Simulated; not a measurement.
**Gadolinium, bcc under PBEsol: structure and ground-state energy**

What does PBEsol give for gadolinium in the bcc structure? We relax it, then solve it on a dense k-mesh. The start is ferromagnetic. The k-meshes are 11×11×11 for the relaxation; 15×15×15 for the dense run.

Method: DFT PBEsol, plane waves (420 eV) with PAW, scalar-relativistic; the PAW data stem from PBE, with regenerated cores.

## Step 1: The starting structure

Symmetry: Im-3m, No. 229, cubic system. The conventional cell has a = 4.045 Å, b = 4.045 Å, c = 4.045 Å, α = 90.00°, β = 90.00°, γ = 90.00°. Gd (site symmetry m-3m) is surrounded by 8 Gd at 3.50 Å.

Coordinates:

```
Gd
1.0
    -2.02273    2.02273    2.02273
     2.02273   -2.02273    2.02273
     2.02273    2.02273   -2.02273
Gd
1
Direct
  0.00000 0.00000 0.00000
```

Starting moments (μB): +7.

## Step 2: Relaxing cell and atoms

input.yaml reads:

```yaml
crystal:
  lattice:
    - [-2.0227268442, 2.0227268442, 2.0227268442]
    - [2.0227268442, -2.0227268442, 2.0227268442]
    - [2.0227268442, 2.0227268442, -2.0227268442]
  atoms:
    - { symbol: Gd, position: [0.0, 0.0, 0.0], spin: 7.0 }
hamiltonian:
  xc: pbesol
  pseudopotentials:
    kind: paw
    paw:
      Gd: "pseudopotentials/Gd.paw"
basis:
  ecutwfc: 420
  fft_grid_basis: typed
kpoints:
  mp_grid: { grid: [11, 11, 11], shift: [0, 0, 0] }
magnetization:
  spin_polarized: true
scf:
  occupations: { method: fermi_dirac, width: 0.05 }
relax:
  max_steps: 60
  f_tol: 0.01
  cell: {}
output:
  write_density: true
  write_potential: true
  elf: true
  volumetric_format: npy
```

Run with:

```sh
> dft run input.yaml --threads 4 --pin off --max-ram 8192MiB --backend cpu --events-out ev --progress --plain --runs-dir out
```

Output:

```text
Warning: <dir> the record states the generating functional pbe (its physics header spells it `PBE`), which answers neither for hamiltonian.xc's functional nor for the pbesol family's — results may be inconsistent (PPs are generated against a specific XC)
Warning: RAYON_NUM_THREADS=4 ignored (pool sized by the plan → 4); use --threads N
Engine: dft, x86_64-unknown-linux-gnu
Pseudopotentials: kind: paw
Pseudopotential: Gd, paw, valence charge 18, recommended cutoff 420 eV (normal), <dir>
Functional definition: PBEsol
  exchange = pbesol_x
  correlation = pbesol_c
Crystal: 1 atoms, lattice volume = 33.103 Å³
Basis set: ecut = 420 eV, 627 PW (Γ), exchange–correlation on 48×48×48 points (8 copies of the dense FFT grid, shifted against one another)
Bands: 17, of which v1, the nominal top of the filled ones, is band 9 counted from 1 (8 counted from 0)
Symmetry: 48 space group operations
Space group: Im-3m (ITA 229), of the structure as read, at distance tolerance 3.2e-5 Å
Magnetic group: BNS 229.140 (UNI 1642), of the structure as read, at distance tolerance 3.2e-5 Å
k-points: 56 of 1331
Non-local potential: Gd, projectors of the file, l = 0: 3, l = 1: 2, l = 2: 2, l = 3: 3
PAW form: soft (Blöchl's): semilocal exchange-correlation on the pseudo side does not see the compensation charge
PAW frozen core: Gd, regenerated for the run's functional, and the local potential with it (the file was generated under x = pbe(κ = 0.804, μ = 0.2195149727645171), c = pbe(β = 0.06672455060314922))
PAW one-centre angular grid: Gd, 590 points (default); XC on 64 Gauss nodes
Initial density: superposition of atomic densities (chi_scale 0.1, normalization cell)
Starting moments: Σ|m| = 7 μB on 1 of 1 site
Initial wavefunctions: pseudopotential atomic-orbital guess
Functional: x = pbesol(κ = 0.804, μ = 0.12345679012345678), c = pbesol(β = 0.046)
iter 1 solved again at ethr=1.04e-3 eV; its pass at ethr=3.10e-3 eV (dr2=1.88e-1 eV) is discarded
SCF iter   1: F=—  HF=-9227.667600 eV  |F-HF|=—  |Δ(HF+E_count)|=         —  Δρ=2.81e-2 (↑8.14e-3 ↓2.81e-2)  dr2=1.85e-1  dr2_m=9.02e-2  M=7.189 μB ∫|m|=7.189 μB  β_m=0.30  ethr=1.04e-3  ⟨swp⟩=1.0  Hψ=10922  notcnv=0
Mixer restart at iter 1: flushing history
preconditioner: auto → Kerker (q_TF=auto, 2.465 Å⁻¹)  [metal: Δε(μ)=0.008 eV  Ē_g=12.236 eV  σ=0.050 eV  W_gap=0.04  n_scr=12 (ndim 8)  ℏωp=25.8 eV  f_vac=0.000  D(μ)=4.03/eV (n_scr^D=54)]
spin=Collinear: Kerker preconditioning applied to the charge; magnetization (m = ρ↑ − ρ↓) channel mixes plain (no charge-response kernel on spin).
SCF iter   2: F=—  HF=-9227.720353 eV  |F-HF|=—  |Δ(HF+E_count)|=   5.28e-2  Δρ=2.37e-2 (↑6.97e-3 ↓2.37e-2)  dr2=1.38e-1  dr2_m=6.45e-2  M=7.237 μB ∫|m|=7.237 μB  β_m=0.39  ethr=1.03e-3  ⟨swp⟩=1.5  Hψ=2131  notcnv=0  defer=1
SCF iter   3: F=—  HF=-9227.835048 eV  |F-HF|=—  |Δ(HF+E_count)|=   1.15e-1  Δρ=1.10e-2 (↑2.88e-3 ↓1.10e-2)  dr2=3.77e-2  dr2_m=1.20e-2  M=7.431 μB ∫|m|=7.431 μB  β_m=0.61  ethr=7.66e-4  ⟨swp⟩=3.2  Hψ=4305  notcnv=0  defer=2
SCF iter   4: F=—  HF=-9227.871403 eV  |F-HF|=—  |Δ(HF+E_count)|=   3.64e-2  Δρ=2.22e-3 (↑1.50e-3 ↓2.22e-3)  dr2=1.29e-3  dr2_m=5.30e-4  M=7.580 μB ∫|m|=7.580 μB  β_m=0.73  ethr=2.09e-4  ⟨swp⟩=3.0  Hψ=4777  notcnv=0  defer=2
SCF iter   5: F=—  HF=-9227.874161 eV  |F-HF|=—  |Δ(HF+E_count)|=   2.76e-3  Δρ=8.72e-4 (↑6.35e-4 ↓8.72e-4)  dr2=3.55e-4  dr2_m=9.85e-5  M=7.618 μB ∫|m|=7.618 μB  β_m=0.76  ethr=7.18e-6  ⟨swp⟩=2.0  Hψ=3775  notcnv=0  defer=1
SCF iter   6: F=—  HF=-9227.874568 eV  |F-HF|=—  |Δ(HF+E_count)|=   4.07e-4  Δρ=2.63e-4 (↑2.63e-4 ↓2.11e-4)  dr2=1.62e-5  dr2_m=1.15e-5  M=7.635 μB ∫|m|=7.635 μB  β_m=0.88  ethr=1.97e-6  ⟨swp⟩=2.0  Hψ=3392  notcnv=0  defer=1
SCF iter   7: F=—  HF=-9227.874636 eV  |F-HF|=—  |Δ(HF+E_count)|=   6.76e-5  Δρ=7.94e-5 (↑7.94e-5 ↓7.35e-5)  dr2=3.76e-6  dr2_m=6.07e-7  M=7.644 μB ∫|m|=7.644 μB  β_m=0.94  ethr=9.00e-8  ⟨swp⟩=2.3  Hψ=2986  notcnv=0  defer=1
SCF iter   8: F=—  HF=-9227.874642 eV  |F-HF|=—  |Δ(HF+E_count)|=   6.14e-6  Δρ=3.59e-5 (↑2.28e-5 ↓3.59e-5)  dr2=5.22e-7  dr2_m=1.26e-7  M=7.647 μB ∫|m|=7.647 μB  β_m=0.97  ethr=2.09e-8  ⟨swp⟩=2.1  Hψ=2767  notcnv=0  defer=1
SCF iter   9: F=—  HF=-9227.874643 eV  |F-HF|=—  |Δ(HF+E_count)|=   8.10e-7  Δρ=9.21e-6 (↑5.35e-6 ↓9.21e-6)  dr2=5.82e-8  dr2_m=3.80e-9  M=7.648 μB ∫|m|=7.648 μB  β_m=0.99  ethr=2.90e-9  ⟨swp⟩=2.2  Hψ=3080  notcnv=0  defer=1
SCF iter  10: F=-9227.874643 eV  HF=-9227.874643 eV  |F-HF|=7.14e-9  |Δ(HF+E_count)|=   4.97e-8  Δρ=6.06e-6 (↑1.40e-6 ↓6.06e-6)  dr2=6.85e-9  dr2_m=3.82e-9  M=7.648 μB ∫|m|=7.648 μB  ethr=3.23e-10  ⟨swp⟩=6.3  Hψ=10457  notcnv=0
SCF 1 converged in 10 iterations: F = -9227.874643 eV  dr2 = 6.85e-9
relax step   1: F+E_penalty+E_count = -9227.87464302 eV  Δ(F+E_penalty+E_count) = +0.000e0 eV  max|allowed force component| = 0.000e0 eV/Å  Δτ_max = 0.0000 Å  P = -2.121 GPa  Ω = 33.103 Å³  (10 SCF iters, dr2 threshold 1.00e-7 eV, accepted)
Crystal: 1 atoms, lattice volume = 31.511 Å³
Initial density: handed on by an earlier stage of this run
Starting moments: Σ|m| = 7 μB on 1 of 1 site; this step starts from the density that it was given
Initial wavefunctions: those handed on with the density
iter 1 solved again at ethr=3.80e-5 eV; its pass at ethr=3.10e-3 eV (dr2=6.84e-3 eV) is discarded
SCF iter   1: F=—  HF=-9227.880131 eV  |F-HF|=—  |Δ(HF+E_count)|=         —  Δρ=1.16e-2 (↑6.96e-3 ↓1.16e-2)  dr2=6.60e-3  dr2_m=2.48e-2  M=7.665 μB ∫|m|=7.665 μB  β_m=0.30  ethr=3.80e-5  ⟨swp⟩=1.1  Hψ=10536  notcnv=0
preconditioner: auto → Kerker (q_TF=auto, 2.485 Å⁻¹)  [metal: Δε(μ)=0.023 eV  Ē_g=12.613 eV  σ=0.050 eV  W_gap=0.11  n_scr=12 (ndim 8)  ℏωp=26.5 eV  f_vac=0.000  D(μ)=2.01/eV (n_scr^D=18)]
spin=Collinear: Kerker preconditioning applied to the charge; magnetization (m = ρ↑ − ρ↓) channel mixes plain (no charge-response kernel on spin).
SCF iter   2: F=—  HF=-9227.883831 eV  |F-HF|=—  |Δ(HF+E_count)|=   3.70e-3  Δρ=8.19e-3 (↑5.62e-3 ↓8.19e-3)  dr2=2.15e-3  dr2_m=1.37e-2  M=7.660 μB ∫|m|=7.660 μB  β_m=0.62  ethr=3.67e-5  ⟨swp⟩=2.0  Hψ=2903  notcnv=0
SCF iter   3: F=—  HF=-9227.889129 eV  |F-HF|=—  |Δ(HF+E_count)|=   5.30e-3  Δρ=1.52e-3 (↑4.56e-4 ↓1.52e-3)  dr2=5.63e-4  dr2_m=2.34e-4  M=7.648 μB ∫|m|=7.648 μB  β_m=0.57  ethr=1.19e-5  ⟨swp⟩=2.0  Hψ=3473  notcnv=0
SCF iter   4: F=—  HF=-9227.888947 eV  |F-HF|=—  |Δ(HF+E_count)|=   1.83e-4  Δρ=2.12e-4 (↑2.12e-4 ↓2.03e-4)  dr2=1.13e-5  dr2_m=7.85e-6  M=7.642 μB ∫|m|=7.642 μB  β_m=0.78  ethr=3.13e-6  ⟨swp⟩=2.4  Hψ=3341  notcnv=0
SCF iter   5: F=—  HF=-9227.889002 eV  |F-HF|=—  |Δ(HF+E_count)|=   5.57e-5  Δρ=1.31e-4 (↑8.17e-5 ↓1.31e-4)  dr2=3.40e-6  dr2_m=1.92e-6  M=7.637 μB ∫|m|=7.637 μB  β_m=0.89  ethr=6.29e-8  ⟨swp⟩=2.0  Hψ=3399  notcnv=0
SCF iter   6: F=—  HF=-9227.889021 eV  |F-HF|=—  |Δ(HF+E_count)|=   1.87e-5  Δρ=8.12e-5 (↑3.33e-5 ↓8.12e-5)  dr2=1.55e-6  dr2_m=6.86e-7  M=7.633 μB ∫|m|=7.633 μB  β_m=0.95  ethr=1.89e-8  ⟨swp⟩=2.0  Hψ=2833  notcnv=0
SCF iter   7: F=—  HF=-9227.889026 eV  |F-HF|=—  |Δ(HF+E_count)|=   4.78e-6  Δρ=1.45e-5 (↑9.74e-6 ↓1.45e-5)  dr2=6.23e-8  dr2_m=3.11e-8  M=7.631 μB ∫|m|=7.631 μB  β_m=0.97  ethr=8.62e-9  ⟨swp⟩=2.1  Hψ=3070  notcnv=0
SCF iter   8: F=-9227.889026 eV  HF=-9227.889026 eV  |F-HF|=4.37e-8  |Δ(HF+E_count)|=   2.51e-7  Δρ=1.24e-5 (↑4.00e-6 ↓1.24e-5)  dr2=4.91e-8  dr2_m=1.08e-8  M=7.631 μB ∫|m|=7.631 μB  ethr=3.46e-10  ⟨swp⟩=6.2  Hψ=10448  notcnv=0
SCF 2 converged in 8 iterations: F = -9227.889026 eV  dr2 = 4.91e-8
relax step   2: F+E_penalty+E_count = -9227.88902606 eV  Δ(F+E_penalty+E_count) = -1.438e-2 eV  max|allowed force component| = 0.000e0 eV/Å  Δτ_max = 0.0000 Å  P = -0.663 GPa  Ω = 31.511 Å³  energy of the carried Pulay correction = +3.478e-4 eV  (8 SCF iters, dr2 threshold 1.00e-7 eV, accepted)
Crystal: 1 atoms, lattice volume = 30.837 Å³
Basis set: ecut = 420 eV, 603 PW (Γ), exchange–correlation on 48×48×48 points (8 copies of the dense FFT grid, shifted against one another)
iter 1 solved again at ethr=7.44e-6 eV; its pass at ethr=3.10e-3 eV (dr2=1.34e-3 eV) is discarded
SCF iter   1: F=—  HF=-9227.888829 eV  |F-HF|=—  |Δ(HF+E_count)|=         —  Δρ=5.17e-3 (↑3.05e-3 ↓5.17e-3)  dr2=1.34e-3  dr2_m=4.74e-3  M=7.638 μB ∫|m|=7.638 μB  β_m=0.65  ethr=7.44e-6  ⟨swp⟩=2.0  Hψ=10342  notcnv=0
preconditioner: auto → Kerker (q_TF=auto, 2.494 Å⁻¹)  [metal: Δε(μ)=0.007 eV  Ē_g=12.626 eV  σ=0.050 eV  W_gap=0.04  n_scr=12 (ndim 8)  ℏωp=26.7 eV  f_vac=0.000  D(μ)=1.95/eV (n_scr^D=18)]
spin=Collinear: Kerker preconditioning applied to the charge; magnetization (m = ρ↑ − ρ↓) channel mixes plain (no charge-response kernel on spin).
SCF iter   2: F=—  HF=-9227.890276 eV  |F-HF|=—  |Δ(HF+E_count)|=   1.45e-3  Δρ=1.92e-3 (↑1.82e-3 ↓1.92e-3)  dr2=2.02e-5  dr2_m=9.84e-4  M=7.634 μB ∫|m|=7.634 μB  β_m=0.63  ethr=7.44e-6  ⟨swp⟩=2.0  Hψ=3124  notcnv=0
SCF iter   3: F=—  HF=-9227.890501 eV  |F-HF|=—  |Δ(HF+E_count)|=   2.26e-4  Δρ=7.84e-4 (↑2.99e-4 ↓7.84e-4)  dr2=1.03e-4  dr2_m=7.70e-5  M=7.632 μB ∫|m|=7.632 μB  β_m=0.61  ethr=1.12e-7  ⟨swp⟩=2.4  Hψ=3577  notcnv=0
SCF iter   4: F=—  HF=-9227.890495 eV  |F-HF|=—  |Δ(HF+E_count)|=   5.96e-6  Δρ=1.26e-4 (↑1.01e-4 ↓1.26e-4)  dr2=3.49e-6  dr2_m=1.98e-6  M=7.629 μB ∫|m|=7.629 μB  β_m=0.80  ethr=1.12e-7  ⟨swp⟩=2.2  Hψ=3361  notcnv=0
SCF iter   5: F=—  HF=-9227.890512 eV  |F-HF|=—  |Δ(HF+E_count)|=   1.69e-5  Δρ=8.59e-5 (↑4.74e-5 ↓8.59e-5)  dr2=1.22e-6  dr2_m=8.07e-7  M=7.626 μB ∫|m|=7.626 μB  β_m=0.90  ethr=1.94e-8  ⟨swp⟩=2.0  Hψ=2954  notcnv=0
SCF iter   6: F=—  HF=-9227.890521 eV  |F-HF|=—  |Δ(HF+E_count)|=   8.51e-6  Δρ=4.82e-5 (↑1.85e-5 ↓4.82e-5)  dr2=6.13e-7  dr2_m=2.04e-7  M=7.624 μB ∫|m|=7.624 μB  β_m=0.95  ethr=6.75e-9  ⟨swp⟩=2.0  Hψ=2830  notcnv=0
SCF iter   7: F=—  HF=-9227.890522 eV  |F-HF|=—  |Δ(HF+E_count)|=   1.59e-6  Δρ=1.45e-5 (↑6.29e-6 ↓1.45e-5)  dr2=4.18e-8  dr2_m=2.32e-8  M=7.623 μB ∫|m|=7.623 μB  β_m=0.98  ethr=3.40e-9  ⟨swp⟩=2.0  Hψ=3024  notcnv=0
SCF iter   8: F=-9227.890523 eV  HF=-9227.890523 eV  |F-HF|=2.10e-8  |Δ(HF+E_count)|=   2.69e-7  Δρ=9.36e-6 (↑2.16e-6 ↓9.36e-6)  dr2=2.40e-8  dr2_m=6.29e-9  M=7.622 μB ∫|m|=7.622 μB  ethr=2.32e-10  ⟨swp⟩=6.2  Hψ=10427  notcnv=0
SCF 3 converged in 8 iterations: F = -9227.890523 eV  dr2 = 2.40e-8
relax step   3: F+E_penalty+E_count = -9227.89052272 eV  Δ(F+E_penalty+E_count) = -1.497e-3 eV  max|allowed force component| = 0.000e0 eV/Å  Δτ_max = 0.0000 Å  P = +0.036 GPa  Ω = 30.837 Å³  energy of the carried Pulay correction = +5.003e-4 eV  (8 SCF iters, dr2 threshold 1.00e-7 eV, accepted)
Initial wavefunctions: pseudopotential atomic-orbital guess (no wavefunctions were taken with the density)
iter 1 solved again at ethr=5.85e-8 eV; its pass at ethr=3.10e-3 eV (dr2=1.05e-5 eV) is discarded
SCF iter   1: F=—  HF=-9227.890103 eV  |F-HF|=—  |Δ(HF+E_count)|=         —  Δρ=7.56e-5 (↑2.02e-5 ↓7.56e-5)  dr2=1.14e-7  dr2_m=6.33e-7  M=7.622 μB ∫|m|=7.622 μB  β_m=0.65  ethr=5.85e-8  ⟨swp⟩=3.0  Hψ=14093  notcnv=0
preconditioner: auto → Kerker (q_TF=auto, 2.494 Å⁻¹)  [metal: Δε(μ)=0.007 eV  Ē_g=12.640 eV  σ=0.050 eV  W_gap=0.03  n_scr=12 (ndim 8)  ℏωp=26.7 eV  f_vac=0.000  D(μ)=1.98/eV (n_scr^D=18)]
spin=Collinear: Kerker preconditioning applied to the charge; magnetization (m = ρ↑ − ρ↓) channel mixes plain (no charge-response kernel on spin).
SCF iter   2: F=—  HF=-9227.890103 eV  |F-HF|=—  |Δ(HF+E_count)|=   2.23e-7  Δρ=2.92e-5 (↑8.17e-6 ↓2.92e-5)  dr2=1.74e-8  dr2_m=9.45e-8  M=7.622 μB ∫|m|=7.622 μB  β_m=0.65  ethr=6.32e-10  ⟨swp⟩=2.0  Hψ=2917  notcnv=0
SCF iter   3: F=—  HF=-9227.890104 eV  |F-HF|=—  |Δ(HF+E_count)|=   1.06e-7  Δρ=1.71e-6 (↑1.20e-6 ↓1.71e-6)  dr2=2.04e-9  dr2_m=1.18e-10  M=7.622 μB ∫|m|=7.622 μB  β_m=0.60  ethr=9.65e-11  ⟨swp⟩=2.0  Hψ=2911  notcnv=0
SCF iter   4: F=—  HF=-9227.890104 eV  |F-HF|=—  |Δ(HF+E_count)|=  8.24e-10  Δρ=1.03e-6 (↑4.93e-7 ↓1.03e-6)  dr2=2.63e-10  dr2_m=1.30e-10  M=7.622 μB ∫|m|=7.622 μB  β_m=0.80  ethr=1.13e-11  ⟨swp⟩=2.3  Hψ=2860  notcnv=0
SCF iter   5: F=—  HF=-9227.890104 eV  |F-HF|=—  |Δ(HF+E_count)|=  8.02e-10  Δρ=5.45e-7 (↑2.11e-7 ↓5.45e-7)  dr2=6.41e-11  dr2_m=3.39e-11  M=7.622 μB ∫|m|=7.622 μB  β_m=0.90  ethr=1.46e-12  ⟨swp⟩=2.0  Hψ=2919  notcnv=0
SCF iter   6: F=—  HF=-9227.890104 eV  |F-HF|=—  |Δ(HF+E_count)|=  2.15e-10  Δρ=8.17e-8 (↑8.15e-8 ↓8.17e-8)  dr2=1.36e-12  dr2_m=1.58e-12  M=7.622 μB ∫|m|=7.622 μB  β_m=0.95  ethr=1.00e-12  ⟨swp⟩=2.0  Hψ=2927  notcnv=0
SCF iter   7: F=-9227.890104 eV  HF=-9227.890104 eV  |F-HF|=1.82e-12  |Δ(HF+E_count)|=  5.46e-12  Δρ=1.07e-7 (↑2.95e-8 ↓1.07e-7)  dr2=2.84e-12  dr2_m=9.82e-13  M=7.622 μB ∫|m|=7.622 μB  ethr=1.00e-12  ⟨swp⟩=4.2  Hψ=7229  notcnv=0
SCF 4 converged in 7 iterations: F = -9227.890104 eV  dr2 = 2.84e-12
relax step   4: F+E_penalty+E_count = -9227.89010356 eV  Δ(F+E_penalty+E_count) = +4.192e-4 eV  max|allowed force component| = 0.000e0 eV/Å  Δτ_max = 0.0000 Å  P = +0.026 GPa  Ω = 30.837 Å³  stress off target by 2.59e-2 GPa  SCF on the basis re-selected at this cell (its energy is not comparable with the rows above)  (7 SCF iters)
basis re-selected at this cell: Δ(F+E_penalty+E_count) = +4.192e-4 eV, ΔP = -0.010 GPa vs the last step (what re-selecting the basis moved, of the pressure what is left beyond the Pulay correction that the steps carried, after the strain that the cell walked since its last selection, with what the two solves' SCF thresholds leave and, on support functions, any second-order correction that the steps lacked; it is no measure of the basis error at this ecutwfc). This SCF's stress stands 2.59e-2 GPa from its target on what of the cell is left free (relax.cell.stress_tol is 5.00e-2 GPa) and its largest allowed force component is 0.00e0 eV/Å (relax.f_tol is 1.00e-2 eV/Å): within both
SCF converged after 7 iterations
Magnetization: 7.6224 μB (12.8112 up, 5.1888 down)
Absolute magnetization: 7.6224 μB (∫|ρ↑−ρ↓|, with the PAW one-centre terms)
Spin contamination: 0.0064 ħ² per cell (⟨S²⟩ above its minimum at these occupations)
Per-site moments (μB) at R_I (Å): [(7.334744705654311, 1.4114117315184112)]
Free energy (F): -9227.890104 eV
Harris-Foulkes:  -9227.890104 eV  (|F-HF|=1.82e-12)
Internal energy: -9227.873801 eV  (E = F + TS)
E sigma→0 (E₀):  -9227.881952 eV
Entropy (-TS):   -0.016303 eV (-16.303 meV/atom)
Fermi energy:    13.137455 eV
--- Per-component energies (eV) ---
  E_band       = -14.117961
  E_kinetic    = 404.048936
  E_local      = -2043.271750  (includes V_loc(G=0)·N_el)
  E_nonlocal   = 292.496968
  E_hartree    = 845.443589
  E_xc         = -231.499533
  E_vxc        = -252.265612  (∫ρ·V_xc dr)
  E_paw        = -6347.044239  (= ΣΔE_a)
  E_vpaw       = -106.013585  (= ΣTr[D̂ρ^β])
  E_aug_tail   = 0.000000  (compensation charges beyond the density's cutoff)
  E_ewald      = -2148.708944
  E_core_change = 0.661171  (= ΣΔE_core)
  E_smearing   = -0.016303  (= −TS)
  E_closure    = 0.000000  (closes the sum)
  Σ components = -9227.890104   (vs F -9227.890104, Δ=0.00e0)
--- Forces (eV/Å), atoms counted from 1 ---
  atom   1  Gd    -0.00000000     0.00000000    -0.00000000
  max |Σ_I F_I| component: 1.19e-31 eV/Å
--- Stress (GPa, compression-positive) ---
        0.025852       0.000000       0.000000
        0.000000       0.025852       0.000000
       -0.000000      -0.000000       0.025852
  P = ⅓ Tr σ = 0.0259 GPa (0.259 kbar)
--- Band table (eV; the first three rows and the last of 112) ---
  k-point 0 ↑: bands = ["-31.9758", "-8.9626", "-8.9626", "-8.9626", "7.9582", "8.4523", "8.4523", "8.4523", "8.6098", "8.6098", "8.6098", "8.6481", "14.4405", "14.4405", "14.4405", "16.8537", "16.8537"]
  k-point 1 ↑: bands = ["-31.9685", "-9.0387", "-8.9858", "-8.9631", "8.2146", "8.4559", "8.4586", "8.4607", "8.6012", "8.6054", "8.6063", "8.6366", "14.2645", "14.3756", "14.7130", "16.5859", "16.8575"]
  k-point 2 ↑: bands = ["-31.9490", "-9.2371", "-9.0474", "-8.9644", "8.4641", "8.4772", "8.4843", "8.5794", "8.5797", "8.5989", "8.6251", "8.9111", "13.8385", "14.0623", "15.5013", "16.3340", "16.9050"]
  k-point 55 ↓: bands = ["-28.6297", "-7.2229", "-7.2055", "-7.2055", "11.8638", "11.9095", "13.5879", "13.6708", "13.6739", "13.6739", "13.8971", "13.8971", "13.9134", "19.4684", "19.4684", "20.3862", "20.4426"]
--- Relaxed structure (3 steps of the walk, 3 accepted, 1 SCFs on fresh bases) ---
  F+E_penalty+E_count = -9227.89010356 eV   max|allowed force component| = 0.000e0 eV/Å   (the final SCF, on the basis selected at the relaxed cell)
  cell:  # Å, volume = 30.8367 Å³
    - [-1.975464104556486, 1.975464104556486, 1.975464104556486]
    - [1.975464104556486, -1.975464104556486, 1.975464104556486]
    - [1.975464104556486, 1.975464104556486, -1.975464104556486]
  atoms:
    - { symbol: Gd, position: [0.0, 0.0, 0.0] }
```

It took 7.3 s on 4 threads of Intel Xeon at 2.70GHz, shared host; peak memory 0.38 GiB.

Step by step:

```tsv
step	energy change (meV/atom)	largest force (eV/Å)	pressure (GPa)	volume (Å³/atom)
1	0.00	0.0000	-2.12	33.103
2	-14.38	0.0000	-0.66	31.511
3	-15.88	0.0000	0.04	30.837
4	-15.46	0.0000	0.03	30.837
```

Steps that repeat a cell are solved on a basis chosen anew, so their changes of energy are no gain of the relaxation.

The cell of the run, before and after:

|  | before | after | change |
| --- | --- | --- | --- |
| a (Å) | 3.503 | 3.422 | -2.3 % |
| b (Å) | 3.503 | 3.422 | -2.3 % |
| c (Å) | 3.503 | 3.422 | -2.3 % |
| volume (Å³/atom) | 33.103 | 30.837 | -6.8 % |
| shortest distance (Å) | 3.503 | 3.422 | -2.3 % |
| space group (spins left aside) | Im-3m | Im-3m | same |

(Continued in part 2 of 2.)
